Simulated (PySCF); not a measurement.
# Cl3H6MnO3+: ligand-field states

What do calculations give for the ligand-field states of Cl3H6MnO3+ (`[OH2]->[Mn+](<-[OH2])(<-[OH2])([Cl])([Cl])[Cl]`)?

Computed with PySCF 2.14.0 and routines of our own; the level stands in each step. Atoms count from 0.

### 1 The starting structure

13 atoms, charge 1, states of the metal's open shell are computed; geometry from: GFN2-xTB, shaken.

### 2 Geometry optimisation at B3LYP-D3(BJ)/def2-SVP

Job settings and geometry (Å):

```
{"job": {"xc": "B3LYP", "basis": "def2-SVP", "d3": "d3bj", "grid": 1, "maxiter": 40, "kind": "geom"}, "charge": 1, "metal": "Mn", "open_shell": "d3"}
Mn     0.510700     0.522640     0.492900
Cl     0.309270     0.351290     2.515250
O      0.304680     0.363210    -1.765800
H      0.613760    -0.456550    -2.178090
H      0.598000     1.072950    -2.301780
Cl     2.550580     0.297170     0.296990
O     -1.776700     0.274950     0.338340
H     -2.197860     0.586090    -0.428410
H     -2.275200     0.580620     1.082880
Cl     0.301820     2.543260     0.272980
O      0.332630    -1.749130     0.306180
H     -0.458730    -2.149730     0.641960
H      1.103950    -2.265640     0.603120
```

Command:

```bash
$ OMP_NUM_THREADS=1 python lf_run.py task.json out
```

One launch serves the whole session: the jobs run in the order shown.

The program printed:

```text
step   0  E = -2760.09411066  max force = 0.047370
step   1  E = -2760.11170599  max force = 0.023585
step   2  E = -2760.11682677  max force = 0.013397
step   3  E = -2760.11863238  max force = 0.003821
step   4  E = -2760.11907064  max force = 0.003893
step   5  E = -2760.11930965  max force = 0.001727
step   6  E = -2760.11933404  max force = 0.001030
step   7  E = -2760.11934840  max force = 0.000875
step   8  E = -2760.11936099  max force = 0.000443
optimisation converged
```

It took 4.1 min on 1 thread of Arm Neoverse V2, shared host; peak memory 0.68 GiB.

Along the way:

```
step  energy from step 0 (eV)  largest force component (eV/Å)
   0                   0.0000                          2.4359
   1                  -0.4788                          1.2128
   2                  -0.6181                          0.6889
   3                  -0.6673                          0.1965
   4                  -0.6792                          0.2002
   5                  -0.6857                          0.0888
   6                  -0.6864                          0.0530
   7                  -0.6868                          0.0450
   8                  -0.6871                          0.0228
```

Close pairs (by a distance rule), those that changed most:

```
   bond  before (Å)  after (Å)  change (Å)
 Mn0–O6       2.306      2.092      -0.214
Mn0–O10       2.286      2.092      -0.195
 Mn0–O2       2.274      2.092      -0.182
Mn0–Cl1       2.040      2.160      +0.120
Mn0–Cl9       2.043      2.159      +0.116
Mn0–Cl5       2.062      2.160      +0.098
  O6–H7       0.928      0.974      +0.046
  O2–H4       0.937      0.975      +0.038
```

Final coordinates:

```xyz
13
Cl3H6MnO3
Mn    0.40776    0.41889    0.40037
Cl    0.27928    0.28390    2.55235
O     0.15933    0.33694   -1.67494
H     0.53989   -0.45612   -2.09216
H     0.52899    1.11367   -2.13297
Cl    2.55799    0.29513    0.24119
O    -1.66812    0.16738    0.34692
H    -2.09472    0.55034   -0.44056
H    -2.11417    0.53854    1.12967
Cl    0.24258    2.56653    0.24612
O     0.35644   -1.66025    0.17871
H    -0.42395   -2.08484    0.57748
H     1.14559   -2.09898    0.54436
```

```
                         at the end point                value
  point group (found at 0.08 Å tolerance)                   C3
rotational constants (GHz, main isotopes)  1.061, 1.061, 0.979
                                     ⟨S²⟩                3.939
```

### 3 Ligand-field states: state-averaged CASSCF

Job settings and geometry (Å):

```
{"job": {"kind": "lf", "basis": {"metal": "x2c-TZVPall", "ligand": "x2c-SVPall"}, "nevpt": true, "tol": 5}, "charge": 1, "metal": "Mn", "open_shell": "d3"}
Mn     0.000000     0.000000     0.000000
Cl    -0.098671     2.149174    -0.189051
O     -0.106081    -2.079994    -0.193614
H     -0.911707    -2.475098     0.184688
H      0.657157    -2.536778     0.204066
Cl    -0.189051    -0.098671     2.149174
O     -0.193614    -0.106081    -2.079994
H      0.184688    -0.911707    -2.475098
H      0.204066     0.657157    -2.536778
Cl     2.149174    -0.189051    -0.098671
O     -2.079994    -0.193614    -0.106081
H     -2.475098     0.184688    -0.911707
H     -2.536778     0.204066     0.657157
```

Level: state-averaged CASSCF of the metal d shell, SC-NEVPT2 on the averaged canonical orbitals, state-interaction spin-orbit coupling.

The program printed:

```text
basis functions 174, electrons 105, active (3e, 5o)
stage 1: DIIS on the effective Fock matrix, level shift 0.30
cycle   1  E = -2763.2759155873  dE = -2.763e+03  max|g| = 2.094e+00
cycle   2  E = -2766.1963854192  dE = -2.920e+00  max|g| = 6.619e-01
cycle   3  E = -2764.7114931344  dE =  1.485e+00  max|g| = 1.988e+00
cycle   4  E = -2762.3637511183  dE =  2.348e+00  max|g| = 1.860e+00
cycle   5  E = -2756.1473594293  dE =  6.216e+00  max|g| = 2.393e+00
cycle   6  E = -2753.5775433420  dE =  2.570e+00  max|g| = 3.012e+00
cycle   7  E = -2756.0495068672  dE = -2.472e+00  max|g| = 2.753e+00
cycle   8  E = -2756.8726168991  dE = -8.231e-01  max|g| = 2.639e+00
cycle   9  E = -2757.1443642083  dE = -2.717e-01  max|g| = 2.563e+00
cycle  10  E = -2757.0300618967  dE =  1.143e-01  max|g| = 2.566e+00
cycle  11  E = -2757.4562518208  dE = -4.262e-01  max|g| = 2.334e+00
cycle  12  E = -2758.0223811668  dE = -5.661e-01  max|g| = 2.121e+00
cycle  13  E = -2762.0306512281  dE = -4.008e+00  max|g| = 1.475e+00
cycle  14  E = -2763.6752155536  dE = -1.645e+00  max|g| = 6.818e-01
cycle  15  E = -2764.0487879364  dE = -3.736e-01  max|g| = 6.894e-01
stage 2: quasi-Newton rotations from the point of smallest gradient
cycle  17  E = -2767.0771410903  dE = -8.808e-01  max|g| = 2.312e-01
cycle  19  E = -2767.1659330210  dE = -8.879e-02  max|g| = 1.764e-01
cycle  20  E = -2767.2068884143  dE = -4.096e-02  max|g| = 1.289e-01
cycle  23  E = -2767.2242570765  dE = -1.737e-02  max|g| = 4.885e-02
cycle  24  E = -2767.2277275023  dE = -3.470e-03  max|g| = 7.185e-03
cycle  25  E = -2767.2279993927  dE = -2.719e-04  max|g| = 5.268e-03
cycle  26  E = -2767.2280631307  dE = -6.374e-05  max|g| = 2.669e-03
cycle  27  E = -2767.2280856230  dE = -2.249e-05  max|g| = 8.816e-04
cycle  28  E = -2767.2280932114  dE = -7.588e-06  max|g| = 6.668e-04
cycle  29  E = -2767.2280954082  dE = -2.197e-06  max|g| = 2.135e-04
cycle  30  E = -2767.2280957177  dE = -3.094e-07  max|g| = 1.297e-04
cycle  31  E = -2767.2280957604  dE = -4.276e-08  max|g| = 5.756e-05
cycle  32  E = -2767.2280957681  dE = -7.723e-09  max|g| = 1.883e-05
cycle  33  E = -2767.2280957700  dE = -1.834e-09  max|g| = 6.495e-06
converged average energy = -2767.2280957700

 mult deg   label        CASSCF/cm-1   NEVPT2/cm-1
   4   1   4A                  0.0           0.0
   2   2   2E              18637.3       17478.3
   2   1   2A              19262.9       17725.6
   2   2   2E              20073.2       18904.0
   4   2   4E              16074.2       26185.3
   4   1   4A              16069.0       26310.7
   2   2   2E              26775.6       26649.2
   2   1   2A              28098.6       30104.4
   4   2   4E              23569.1       33062.6
   4   1   4A              26150.1       34826.4
   2   1   2A              31970.2       38833.8
   2   2   2E              32263.5       39953.7
   2   1   2A              31141.5       40037.9
   2   2   2E              33884.0       42086.6
   2   1   2A              34424.0       42534.8
   2   2   2E              36854.9       44135.2
   2   2   2E              38354.2       45439.4
   2   1   2A              39154.7       46342.2
   4   1   4A              36929.3       49750.6
   2   2   2E              46325.7       52031.4
   2   1   2A              46564.0       52303.8
   4   2   4E              40850.2       52482.2
   2   1   2A              47985.2       55316.1
   2   1   2A              50825.1       59775.5
   2   1   2A              53534.5       60181.2
   2   2   2E              52429.0       61016.5
   2   2   2E              50175.0       61976.0
   2   2   2E              59891.3       64703.8
   2   1   2A              58818.0       66379.3
   2   2   2E              59020.5       66631.3
   2   1   2A              75193.0       75351.2
   2   2   2E              75450.7       76335.4
   2   2   2E              80388.4       81100.6

spin-orbit levels / cm-1
      0.00  x2  4A 1.00
      2.34  x2  4A 1.00
  17456.08  x2  2E 1.00
  17473.98  x2  2E 0.97
  17725.73  x2  2A 0.97
  18874.98  x2  2E 0.99
  18923.70  x2  2E 1.00
  26071.34  x2  4E 0.75 4A 0.23
  26127.95  x2  4E 0.68 4A 0.25 2E 0.06
  26135.53  x2  4E 0.97
  26248.28  x2  4E 0.99
  26359.81  x2  4A 0.70 4E 0.29
  26391.34  x2  4A 0.75 4E 0.25
  26665.02  x2  2E 0.92 4A 0.05
  26711.53  x2  2E 0.96
  30101.53  x2  2A 0.99
  33028.53  x2  4E 1.00
  33068.50  x2  4E 1.00
  33106.48  x2  4E 1.00
  33141.40  x2  4E 1.00
  34842.21  x2  4A 1.00
  34844.21  x2  4A 1.00
  38845.15  x2  2A 1.00
  39952.60  x2  2E 0.93 2A 0.06
  39962.20  x2  2E 1.00
  40063.47  x2  2A 0.93 2E 0.07
  41973.26  x2  2E 0.92 2A 0.08
  42167.72  x2  2E 1.00
  42591.80  x2  2A 0.92 2E 0.08
  44132.75  x2  2E 0.99
```

Wall time 19 s (1 thread of Arm Neoverse V2, shared host); peak memory 0.5 GiB.

Warnings kept with the result: strongly covalent, metal-shell active space is small for this complex.

In short:

```
             quantity     value
spin-orbit constant ζ  286 cm⁻¹
```

Powder susceptibility:

```
T (K)  χT (cm³ K/mol)  μ(eff)
    2           1.708    3.70
    5           1.818    3.81
   10           1.838    3.83
   20           1.843    3.84
   30           1.845    3.84
   50           1.846    3.84
   75           1.847    3.84
  100           1.848    3.84
  150           1.850    3.85
  200           1.852    3.85
  250           1.854    3.85
  300           1.855    3.85
```

Orbitals, density, ELF and potential are computed afterwards from the orbital file.

The spin density lies nearest to Mn0 89 %.

### 4 Outcome

```
                                                                 quantity                 value
                                                              point group                    C3
                                     rotational constants (main isotopes)  1.06, 1.06, 0.98 GHz
                    spin-orbit constant ζ (step 3, state-averaged CASSCF)              286 cm⁻¹
ground multiplicity, μ(eff) at 300 K (step 3, 6 donors at 2.09 to 2.16 Å)            4, 3.85 μB
```

**Reading.** Over 8 steps the energy fell by 0.687 eV; of the close pairs, Mn0–O6 changed most, 2.306 to 2.092 Å. The bonding is strongly covalent, and an active space of the metal's shell alone is small for it, so these values are rough.
